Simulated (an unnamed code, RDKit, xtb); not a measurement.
# C6H9NO: which of the isomers drawn lies lowest?

A sample of isomers of C6H9NO is drawn. Aim: find which of them has the lowest free energy at 298.15 K, then its properties. The sample is small against all isomers, and the most stable one of this formula need not be in it.

Plan: many cheap relaxations first (GFN2-xTB), then density-functional screening, relaxation at B3LYP-D3(BJ)/def2-SVP, vibrations (at GFN2-xTB) and a final energy. The numbers are computed, not measured.

### Step 1. Drawing up candidates

Isomers were taken from a list of plausible structures; this is a sample, not all of them. That gives 14 candidates.

```csv
label,SMILES,spin
c004,CC#CCN(C)C=O,singlet
c038,C=CCOCCC#N,singlet
c100,C=CCC(=N)CC=O,singlet
c165,C[C@@H]1CO[C@@H](C#N)C1,singlet
c190,CCOC1(C#N)CC1,singlet
c225,C=C=CCC(=O)NC,singlet
c338,CC(C)c1cocn1,singlet
c354,CCCc1ccno1,singlet
c407,C=N[C@@]12CCC[C@@H]1O2,singlet
c484,N[C@@H]1CC=CC(=O)C1,singlet
c590,C=C=CC(=O)NCC,singlet
c763,CCC[C@]1(C#N)CO1,singlet
c896,NC(=O)C12CC(C1)C2,singlet
c987,C=C=CCCNC=O,singlet
```

Candidates are built by distance geometry, with a force field where one applies, in up to four conformers (letters a to d).

### Step 2. Cheap relaxation of all starts

All 36 starts are relaxed the same way. One of them, c100b (taken from a list of plausible isomers, embedded by distance geometry and MMFF94), in full:

Input file start.xyz:

```xyz
17
c100b
C     -0.507991    -2.874056     1.535859
C      0.560384    -2.141859     1.558861
C      1.208551    -1.431543     0.406258
C      1.186581     0.074416     0.663568
C     -0.074753     0.843431     0.231390
C      0.032396     1.273603    -1.198298
N      2.175165     0.717124     1.183192
O     -0.675925     0.795710    -2.081075
H     -1.088473    -3.016717     0.580956
H     -0.907947    -3.356755     2.371875
H      1.104839    -2.066163     2.506774
H      0.683882    -1.628067    -0.523226
H      2.282286    -1.739257     0.306886
H      2.942762     0.085719     1.442315
H     -0.186464     1.734780     0.846297
H     -0.940004     0.192349     0.366554
H      0.786806     2.044593    -1.380042
```

The run is started by

```
xtb start.xyz --gfn 2 --opt
```

Output, shortened:

```text
* xtb version 6.7.1
[...]
          :  # basis functions                  41          :
[...]
          :  # electrons                        44          :
[...]
          :  Hamiltonian                  GFN2-xTB          :
[...]
          :  net charge                          0          :
          :  unpaired electrons                  0          :
[...]
   *** convergence criteria satisfied after 12 iterations ***
[...]
   *** GEOMETRY OPTIMIZATION CONVERGED AFTER 22 ITERATIONS ***
[...]
   *** convergence criteria satisfied after 3 iterations ***
[...]
         ::                     SUMMARY                     ::
         :::::::::::::::::::::::::::::::::::::::::::::::::::::
         :: total energy             -24.341134830154 Eh    ::
         :: gradient norm              0.000646415008 Eh/a0 ::
         :: HOMO-LUMO gap              2.912452688174 eV    ::
         ::.................................................::
         :: SCC energy               -24.697161811251 Eh    ::
         :: -> isotropic ES            0.033515001924 Eh    ::
         :: -> anisotropic ES          0.001786954124 Eh    ::
         :: -> anisotropic XC          0.018846293872 Eh    ::
         :: -> dispersion             -0.011792307483 Eh    ::
         :: repulsion energy           0.356026981097 Eh    ::
         :: add. restraining           0.000000000000 Eh    ::
         :: total charge              -0.000000000000 e     ::
         :::::::::::::::::::::::::::::::::::::::::::::::::::::
[...]
        22        2.0000           -0.3859707             -10.5028 (HOMO)
        23                         -0.2789400              -7.5903 (LUMO)
[...]
     #   Z          covCN         q      C6AA      α(0)
     1   6          2.837    -0.093    30.316     9.023
     2   6          2.890    -0.024    28.590     8.766
     3   6          3.809    -0.077    21.965     6.671
     4   6          2.884     0.138    24.997     8.197
     5   6          3.814    -0.098    22.349     6.729
     6   6          2.769     0.222    23.314     7.908
     7   7          1.781    -0.324    29.218     8.005
     8   8          0.856    -0.318    20.115     6.013
     9   1          0.926     0.048     2.346     2.395
    10   1          0.926     0.040     2.447     2.446
    11   1          0.925     0.034     2.535     2.490
    12   1          0.924     0.066     2.134     2.285
    13   1          0.924     0.045     2.381     2.413
    14   1          0.860     0.149     1.409     1.860
[...]
     #   Z sym  total        # sym  WBO       # sym  WBO       # sym  WBO
 ---------------------------------------------------------------------------
     1   6      3.991 --     2      1.973    10      0.976     9      0.974
     2   6      3.990 --     1      1.973     3      1.005    11      0.967
     3   6      3.997 --     2      1.005     4      0.975    13      0.962
                            12      0.956
     4   6      3.963 --     7      1.912     3      0.975     5      0.964
     5   6      3.993 --     6      0.986     4      0.964    15      0.962
                            16      0.955
     6   6      3.915 --     8      1.923     5      0.986    17      0.933
     7   7      3.038 --     4      1.912    14      0.943
     8   8      2.107 --     6      1.923
     9   1      0.998 --     1      0.974
    10   1      0.997 --     1      0.976
    11   1      0.999 --     2      0.967
[...]
molecular dipole:
                 x           y           z       tot (Debye)
 q only:        0.097      -0.049       0.598
   full:        0.206      -0.284       0.638       1.851
molecular quadrupole (traceless):
[...]
          | TOTAL ENERGY              -24.341134830154 Eh   |
          | GRADIENT NORM               0.000646415008 Eh/α |
          | HOMO-LUMO GAP               2.912452688174 eV   |
           -------------------------------------------------
[...]
```

### Step 3. What the search left

36 of the 36 relaxations converged; 2 ended on a minimum already found. 34 distinct structures remain, the lowest 22 here:

```csv
label,start,SMILES after,spin,energy (kcal/mol)
c338a,drawn,CC(C)c1cocn1,singlet,0.0
c338b,drawn,CC(C)c1cocn1,singlet,0.1
c484d,drawn,N[C@@H]1CC=CC(=O)C1,singlet,24.2
c484b,drawn,N[C@@H]1CC=CC(=O)C1,singlet,24.4
c484c,drawn,N[C@@H]1CC=CC(=O)C1,singlet,25.0
c484a,drawn,N[C@@H]1CC=CC(=O)C1,singlet,25.4
c165b,drawn,C[C@@H]1CO[C@@H](C#N)C1,singlet,25.4
c165a,drawn,C[C@@H]1CO[C@@H](C#N)C1,singlet,25.4
c407a,drawn,C=N[C@@]12CCC[C@@H]1O2,singlet,26.7
c354a,drawn,CCCc1ccno1,singlet,26.9
c407b,drawn,C=N[C@@]12CCC[C@@H]1O2,singlet,28.0
c407c,drawn,C=N[C@@]12CCC[C@@H]1O2,singlet,30.3
c004b,drawn,CC#CCN(C)C=O,singlet,36.8
c004a,drawn,CC#CCN(C)C=O,singlet,37.0
c896a,drawn,NC(=O)C12CC(C1)C2,singlet,38.8
c590a,drawn,C=C=CC(=O)NCC,singlet,40.3
c590b,drawn,C=C=CC(=O)NCC,singlet,41.5
c225a,drawn,C=C=CCC(=O)NC,singlet,43.5
c763a,drawn,CCC[C@]1(C#N)CO1,singlet,44.1
c763b,drawn,CCC[C@]1(C#N)CO1,singlet,44.3
c763c,drawn,CCC[C@]1(C#N)CO1,singlet,44.4
c763d,drawn,CCC[C@]1(C#N)CO1,singlet,45.4
```

### Step 4. Screening with a density functional

A choice of the minima (the low ones first, few conformers of a pattern, up to a cap) and the lowest that fell apart get a single point at r2SCAN-D4/def2-SVP on the tight-binding geometry, and one at HF/STO-3G for comparison. The lowest singlets are also tried as triplets at the same geometry (label ending in t). Within 30 kcal/mol but not screened, among others: c484c, c484a. The first, c338a:

Input file input.yaml:

```yaml
crystal:
  periodic: [false, false, false]
  atoms:
    - {symbol: C, position_ang: [-1.413635, -1.307366, -0.500175]}
    - {symbol: C, position_ang: [-0.226800, -0.615467, 0.171852]}
    - {symbol: C, position_ang: [1.071168, -0.929345, -0.572902]}
    - {symbol: C, position_ang: [-0.450471, 0.860068, 0.187826]}
    - {symbol: C, position_ang: [-0.543529, 1.723034, 1.237137]}
    - {symbol: C, position_ang: [-0.772959, 2.805286, -0.578227]}
    - {symbol: "N", position_ang: [-0.602708, 1.588222, -0.966545]}
    - {symbol: O, position_ang: [-0.750358, 2.968501, 0.747619]}
    - {symbol: H, position_ang: [-1.257938, -2.383337, -0.525841]}
    - {symbol: H, position_ang: [-1.521392, -0.940323, -1.517344]}
    - {symbol: H, position_ang: [-2.333645, -1.101601, 0.042602]}
    - {symbol: H, position_ang: [-0.144489, -0.957848, 1.209263]}
    - {symbol: H, position_ang: [1.918734, -0.457083, -0.080697]}
    - {symbol: H, position_ang: [1.240037, -2.003304, -0.601532]}
    - {symbol: H, position_ang: [1.007486, -0.553428, -1.590644]}
    - {symbol: H, position_ang: [-0.486691, 1.600230, 2.298306]}
    - {symbol: H, position_ang: [-0.924904, 3.657328, -1.209538]}
basis:
  gaussian: {orbitals: def2-SVP}
hamiltonian: {xc: r2scan, dispersion: d4}
scf: {lower_state_search: off}
```

The run is started by

```
dft run input.yaml --threads 4 --pin off --max-ram 7830MiB --events-out events.jsonl --progress --plain --runs-dir runs
```

Output, shortened:

```text
Warning: RAYON_NUM_THREADS=4 ignored (pool sized by the plan → 4); use --threads N
Functional definition: r2SCAN
  name "r2SCAN"
[...]
1785 factors; their error is unknown
[...]
mean field -9892.45265866 eV, -363.5409298606 hartree, gradient 3.0e-6 eV, S^2 0.000000; 0 other end points of the search recorded, 0 dependent functions left out
reference -9892.45266992 eV, -363.5409302744 hartree; 30, 30 occupied and 127, 127 virtual orbitals, 1785 factors
Total energy: -9892.56526540 eV, -363.5450680819 hartree
Checks for a lower state left out: stability, starts, cluster_reference, orbital_swaps, neighbouring_geometries, increment
```

Run time: 2.3 s. Hardware: 4 threads of Arm Neoverse V1, shared host; peak memory 0.21 GiB.

Relative energies in kcal/mol, each column from its lowest structure that stays in one piece:

```csv
label,SMILES,spin,GFN2-xTB,HF/STO-3G,r2SCAN-D4/def2-SVP
c338a,CC(C)c1cocn1,singlet,0.0,10.9,0.0
c338b,CC(C)c1cocn1,singlet,0.1,12.0,2.0
c484b,N[C@@H]1CC=CC(=O)C1,singlet,24.4,32.6,3.1
c484d,N[C@@H]1CC=CC(=O)C1,singlet,24.2,33.2,3.5
c165a,C[C@@H]1CO[C@@H](C#N)C1,singlet,25.4,0.0,16.2
c165b,C[C@@H]1CO[C@@H](C#N)C1,singlet,25.4,0.0,17.0
c354a,CCCc1ccno1,singlet,26.9,21.2,24.0
c407b,C=N[C@@]12CCC[C@@H]1O2,singlet,28.0,38.8,32.6
c407a,C=N[C@@]12CCC[C@@H]1O2,singlet,26.7,39.3,33.8
c484bt,N[C@@H]1CC=CC(=O)C1,triplet,–,–,69.7
c338at,CC(C)c1cocn1,triplet,–,–,96.2
```

Measured from c338a, GFN2-xTB misplaces c484b by 21 kcal/mol against r2SCAN-D4/def2-SVP, so minima dropped on its energies alone could hide the lowest isomer.

### Step 5. Refinement at B3LYP-D3(BJ)/def2-SVP

3 candidates are relaxed at B3LYP-D3(BJ)/def2-SVP (chosen among the lowest in one piece, one conformer a pattern). The first, c338a:

Input file input.yaml:

```yaml
crystal:
  periodic: [false, false, false]
  atoms:
    - symbol: C
      position_ang: [-1.413635, -1.307366, -0.500175]
    - symbol: C
      position_ang: [-0.226800, -0.615467, 0.171852]
    - symbol: C
      position_ang: [1.071168, -0.929345, -0.572902]
    - symbol: C
      position_ang: [-0.450471, 0.860068, 0.187826]
    - symbol: C
      position_ang: [-0.543529, 1.723034, 1.237137]
    - symbol: C
      position_ang: [-0.772959, 2.805286, -0.578227]
    - symbol: "N"
      position_ang: [-0.602708, 1.588222, -0.966545]
    - symbol: O
      position_ang: [-0.750358, 2.968501, 0.747619]
    - symbol: H
      position_ang: [-1.257938, -2.383337, -0.525841]
    - symbol: H
      position_ang: [-1.521392, -0.940323, -1.517344]
    - symbol: H
      position_ang: [-2.333645, -1.101601, 0.042602]
    - symbol: H
      position_ang: [-0.144489, -0.957848, 1.209263]
    - symbol: H
      position_ang: [1.918734, -0.457083, -0.080697]
    - symbol: H
      position_ang: [1.240037, -2.003304, -0.601532]
    - symbol: H
      position_ang: [1.007486, -0.553428, -1.590644]
    - symbol: H
      position_ang: [-0.486691, 1.600230, 2.298306]
    - symbol: H
      position_ang: [-0.924904, 3.657328, -1.209538]
basis:
  gaussian:
    orbitals: def2-SVP
relax:
  f_tol: 0.006
scf:
  lower_state_search: "off"
hamiltonian:
  xc: {name: B3LYP}
  dispersion: d3bj
```

The run is started by

```
dft run input.yaml --threads 4 --pin off --max-ram 7830MiB --events-out events.jsonl --progress --plain --runs-dir runs
```

Output, shortened:

```text
Warning: RAYON_NUM_THREADS=4 ignored (pool sized by the plan → 4); use --threads N
[...]
Functional definition: B3LYP
  name "B3LYP"
[...]
1803 factors; integrals over basis functions are off by at most 3.5e-4 eV
[...]
mean field -9898.19671556 eV, -363.7520200583 hartree, gradient 1.4e-6 eV, S^2 0.000000; 0 other end points of the search recorded, 0 dependent functions left out
[...]
reference -9898.19698557 eV, -363.7520299809 hartree; 30, 30 occupied and 127, 127 virtual orbitals, 1803 factors
relax step   1: F+E_penalty+E_count = -9898.88070207 eV  Δ(F+E_penalty+E_count) = +0.000e0 eV  max|allowed force component| = 6.885e-1 eV/Å  Δτ_max = 0.0000 Å  (18 SCF iters, accepted)
[...]
relax step   6: F+E_penalty+E_count = -9898.94822037 eV  Δ(F+E_penalty+E_count) = -5.196e-5 eV  max|allowed force component| = 9.839e-3 eV/Å  Δτ_max = 0.0015 Å  (14 SCF iters, accepted)
[...]
Atom 8 at    -1.259702    -2.415649    -0.523087 Å, force     0.000214     0.000219    -0.000055 eV/Å
Atom 9 at    -1.559169    -0.970212    -1.528720 Å, force    -0.000391    -0.000044    -0.000215 eV/Å
Atom 10 at    -2.353578    -1.129132     0.056191 Å, force    -0.000050     0.000090    -0.000015 eV/Å
Atom 11 at    -0.143869    -0.950304     1.202010 Å, force     0.000107    -0.000256    -0.000685 eV/Å
Atom 12 at     1.946891    -0.474635    -0.074509 Å, force    -0.000016     0.000210    -0.000215 eV/Å
Atom 13 at     1.252511    -2.033302    -0.599499 Å, force    -0.000277     0.000043    -0.000146 eV/Å
Atom 14 at     1.048556    -0.573356    -1.608038 Å, force     0.000367     0.000097    -0.000175 eV/Å
Atom 15 at    -0.494917     1.619099     2.321757 Å, force    -0.000822     0.000029     0.000047 eV/Å
Atom 16 at    -0.931323     3.728450    -1.188788 Å, force     0.000114    -0.000947     0.000167 eV/Å
Dipole moment:     0.009131    -0.005978     0.245542 e Å
Checks for a lower state left out: stability, starts, cluster_reference, orbital_swaps, neighbouring_geometries, increment
```

Wall time 21 s (4 threads of Arm Neoverse V1, shared host); peak memory 0.43 GiB.

Energy change by step (eV): 0.0000, -0.0587, -0.0665, -0.0673, -0.0675, -0.0675, -0.0675.

After the run. Some bond lengths: C1–C2 1.536 Å, C2–C3 1.536 Å, C2–C4 1.502 Å, C4–C5 1.364 Å, C4–N7 1.393 Å, C6–N7 1.293 Å, C5–O8 1.368 Å, C6–O8 1.350 Å, C1–H9 1.102 Å, C1–H10 1.101 Å, C1–H11 1.101 Å, C2–H12 1.104 Å, C3–H13 1.101 Å, C3–H14 1.102 Å, C3–H15 1.101 Å, C5–H16 1.086 Å. Some angles: C1–C2–C3 111.3°, C1–C2–C4 110.6°, C3–C2–C4 110.6°, C2–C4–C5 130.3°, C2–C4–N7 121.7°, C5–C4–N7 108.0°, C4–C5–O8 108.1°, C4–N7–C6 105.0°, N7–C6–O8 114.2°, C5–O8–C6 104.6°.

### Step 6. After refinement

```csv
label,spin,r2SCAN-D4/def2-SVP (kcal/mol),"B3LYP-D3(BJ)/def2-SVP, relaxed (kcal/mol)",time
c338a,singlet,0.0,0.0,21 s
c484b,singlet,3.1,1.9,32 s
c165a,singlet,16.2,13.1,35 s
```

c338a: Some bond lengths: C1–C2 1.536 Å, C2–C3 1.536 Å, C2–C4 1.502 Å, C4–C5 1.364 Å, C4–N7 1.393 Å, C6–N7 1.293 Å, C5–O8 1.368 Å, C6–O8 1.350 Å, C1–H9 1.102 Å, C1–H10 1.101 Å, C1–H11 1.101 Å, C2–H12 1.104 Å, C3–H13 1.101 Å, C3–H14 1.102 Å, C3–H15 1.101 Å, C5–H16 1.086 Å. Some angles: C1–C2–C3 111.3°, C1–C2–C4 110.6°, C3–C2–C4 110.6°, C2–C4–C5 130.3°, C2–C4–N7 121.7°, C5–C4–N7 108.0°, C4–C5–O8 108.1°, C4–N7–C6 105.0°, N7–C6–O8 114.2°, C5–O8–C6 104.6°.

c484b: Some bond lengths: C1–C2 1.532 Å, C2–C3 1.501 Å, C3–C4 1.346 Å, C4–C5 1.482 Å, C1–C6 1.539 Å, C5–C6 1.524 Å, C1–N7 1.455 Å, C5–O8 1.216 Å, N7–H9 1.020 Å, N7–H10 1.022 Å, C1–H11 1.105 Å, C2–H12 1.109 Å, C2–H13 1.102 Å, C3–H14 1.095 Å, C4–H15 1.093 Å, C6–H16 1.101 Å. Some angles: C1–C2–C3 112.6°, C2–C1–C6 109.7°, C2–C1–N7 109.9°, C6–C1–N7 115.2°, C2–C3–C4 123.4°, C3–C4–C5 122.1°, C4–C5–C6 115.5°, C4–C5–O8 122.0°, C6–C5–O8 122.4°, C1–C6–C5 113.0°.

c165a: Some bond lengths: C1–C2 1.523 Å, C2–C3 1.536 Å, C4–C5 1.483 Å, C2–C6 1.535 Å, C4–C6 1.537 Å, C5–N7 1.158 Å, C3–O8 1.431 Å, C4–O8 1.416 Å, C1–H9 1.101 Å, C1–H10 1.102 Å, C1–H11 1.103 Å, C2–H12 1.104 Å, C3–H13 1.106 Å, C3–H14 1.102 Å, C4–H15 1.102 Å, C6–H16 1.099 Å. Some angles: C1–C2–C3 114.4°, C1–C2–C6 115.2°, C3–C2–C6 101.1°, C2–C3–O8 107.0°, C4–C5–N7 178.8°, C5–C4–C6 111.5°, C5–C4–O8 110.6°, C6–C4–O8 105.7°, C2–C6–C4 101.5°, C3–O8–C4 110.3°.

### Step 7. Vibrations and thermal terms

The lowest few in one piece go on as finalists. In this search the thermal terms come from GFN2-xTB at its own nearest minimum. The first, c338a:

Input file start.xyz:

```xyz
17
c338a
C     -1.421720    -1.326419    -0.496035
C     -0.227209    -0.612388     0.154517
C      1.084743    -0.944944    -0.572250
C     -0.452085     0.872033     0.185575
C     -0.547410     1.728466     1.242932
C     -0.775505     2.833036    -0.588927
N     -0.603224     1.613879    -0.984305
O     -0.755083     2.988943     0.752338
H     -1.259702    -2.415649    -0.523087
H     -1.559169    -0.970212    -1.528720
H     -2.353578    -1.129132     0.056191
H     -0.143869    -0.950304     1.202010
H      1.946891    -0.474635    -0.074509
H      1.252511    -2.033302    -0.599499
H      1.048556    -0.573356    -1.608038
H     -0.494917     1.619099     2.321757
H     -0.931323     3.728450    -1.188788
```

The run is started by

```
xtb start.xyz --gfn 2 --ohess tight
```

Output, shortened:

```text
* xtb version 6.7.1
[...]
          :  # basis functions                  41          :
[...]
          :  # electrons                        44          :
[...]
          :  Hamiltonian                  GFN2-xTB          :
[...]
          :  net charge                          0          :
          :  unpaired electrons                  0          :
[...]
   *** convergence criteria satisfied after 11 iterations ***
[...]
   *** GEOMETRY OPTIMIZATION CONVERGED AFTER 7 ITERATIONS ***
[...]
   *** convergence criteria satisfied after 3 iterations ***
[...]
         ::                     SUMMARY                     ::
         :::::::::::::::::::::::::::::::::::::::::::::::::::::
         :: total energy             -24.428456309352 Eh    ::
         :: gradient norm              0.000111053477 Eh/a0 ::
         :: HOMO-LUMO gap              4.586709455194 eV    ::
         ::.................................................::
         :: SCC energy               -24.753432579927 Eh    ::
         :: -> isotropic ES            0.018657058224 Eh    ::
         :: -> anisotropic ES          0.004681109218 Eh    ::
         :: -> anisotropic XC          0.013482831271 Eh    ::
         :: -> dispersion             -0.011792200038 Eh    ::
         :: repulsion energy           0.324976270575 Eh    ::
         :: add. restraining           0.000000000000 Eh    ::
         :: total charge              -0.000000000000 e     ::
         :::::::::::::::::::::::::::::::::::::::::::::::::::::
[...]
        22        2.0000           -0.3969791             -10.8024 (HOMO)
        23                         -0.2284206              -6.2156 (LUMO)
[...]
molecular dipole:
                 x           y           z       tot (Debye)
 q only:        0.056      -0.342       0.106
   full:        0.026      -0.067       0.490       1.259
molecular quadrupole (traceless):
[...]
          | TOTAL ENERGY              -24.428456309353 Eh   |
          | TOTAL ENTHALPY            -24.279119657552 Eh   |
          | TOTAL FREE ENERGY         -24.320409929422 Eh   |
          | GRADIENT NORM               0.000111025940 Eh/α |
[...]
```

### Step 8. Thermal terms of the finalists

As xtb prints them, at 298.15 K, with its own treatment of low modes:

```csv
label,SMILES,spin,lowest mode (cm⁻¹),zero-point (kcal/mol),G − E (kcal/mol)
c338a,CC(C)c1cocn1,singlet,39,88.1,67.8
c484b,N[C@@H]1CC=CC(=O)C1,singlet,83,88.1,68.2
c165a,C[C@@H]1CO[C@@H](C#N)C1,singlet,42,88.0,67.4
```

### Step 9. Last filter: a higher level

Single points at CCSD(T)/def2-SVP + MP2/def2-TZVPP - MP2/def2-SVP on the refined geometries decide the order.

c338a, CCSD(T)/def2-SVP:

Input file input.yaml:

```yaml
crystal:
  periodic: [false, false, false]
  atoms:
    - symbol: C
      position_ang: [-1.421720, -1.326419, -0.496035]
    - symbol: C
      position_ang: [-0.227209, -0.612388, 0.154517]
    - symbol: C
      position_ang: [1.084743, -0.944944, -0.572250]
    - symbol: C
      position_ang: [-0.452085, 0.872033, 0.185575]
    - symbol: C
      position_ang: [-0.547410, 1.728466, 1.242932]
    - symbol: C
      position_ang: [-0.775505, 2.833036, -0.588927]
    - symbol: N
      position_ang: [-0.603224, 1.613879, -0.984305]
    - symbol: O
      position_ang: [-0.755083, 2.988943, 0.752338]
    - symbol: H
      position_ang: [-1.259702, -2.415649, -0.523087]
    - symbol: H
      position_ang: [-1.559169, -0.970212, -1.528720]
    - symbol: H
      position_ang: [-2.353578, -1.129132, 0.056191]
    - symbol: H
      position_ang: [-0.143869, -0.950304, 1.202010]
    - symbol: H
      position_ang: [1.946891, -0.474635, -0.074509]
    - symbol: H
      position_ang: [1.252511, -2.033302, -0.599499]
    - symbol: H
      position_ang: [1.048556, -0.573356, -1.608038]
    - symbol: H
      position_ang: [-0.494917, 1.619099, 2.321757]
    - symbol: H
      position_ang: [-0.931323, 3.728450, -1.188788]
basis:
  gaussian: {orbitals: def2-SVP}
correlation: {method: ccsd_t, frozen_orbitals: {O: 1, H: 0, C: 1, "N": 1}}
```

The run is started by

```
dft run input.yaml --threads 4 --pin off --max-ram 7830MiB --events-out events.jsonl --progress --plain --runs-dir runs
```

Output, shortened:

```text
Warning: RAYON_NUM_THREADS=4 ignored (pool sized by the plan → 4); use --threads N
Functional definition: HF
  name "HF"
[...]
1621 factors; integrals over basis functions are off by at most 1.4e-3 eV
[...]
mean field -9836.16267780 eV, -361.4723112186 hartree, gradient 2.9e-6 eV, S^2 0.000000; 0 other end points of the search recorded, 0 dependent functions left out
8 core orbitals not correlated: weight in the atoms' cores, before any rotation towards them, 1.000 or more for the frozen orbitals, at most 0.000 for the correlated occupied ones
reference -9836.16267780 eV, -361.4723112186 hartree; 22, 22 occupied and 127, 127 virtual orbitals, 1621 factors
second order -31.70028240 eV of doubles, -0.00000000 eV of singles
cycle   1  -32.17619340 eV  change   -4.8e-1 eV  update   1.4e-1
[...]
cycle   9  -33.26264516 eV  change   -2.1e-5 eV  update   4.4e-5
perturbative correction -1.24309826 eV, -0.0456830185 hartree
Total energy: -9870.66842122 eV, -362.7403739006 hartree
```

Wall time 60 s (4 threads of Arm Neoverse V1, shared host); peak memory 1.7 GiB.

(Part 1 of 2 ends here.)
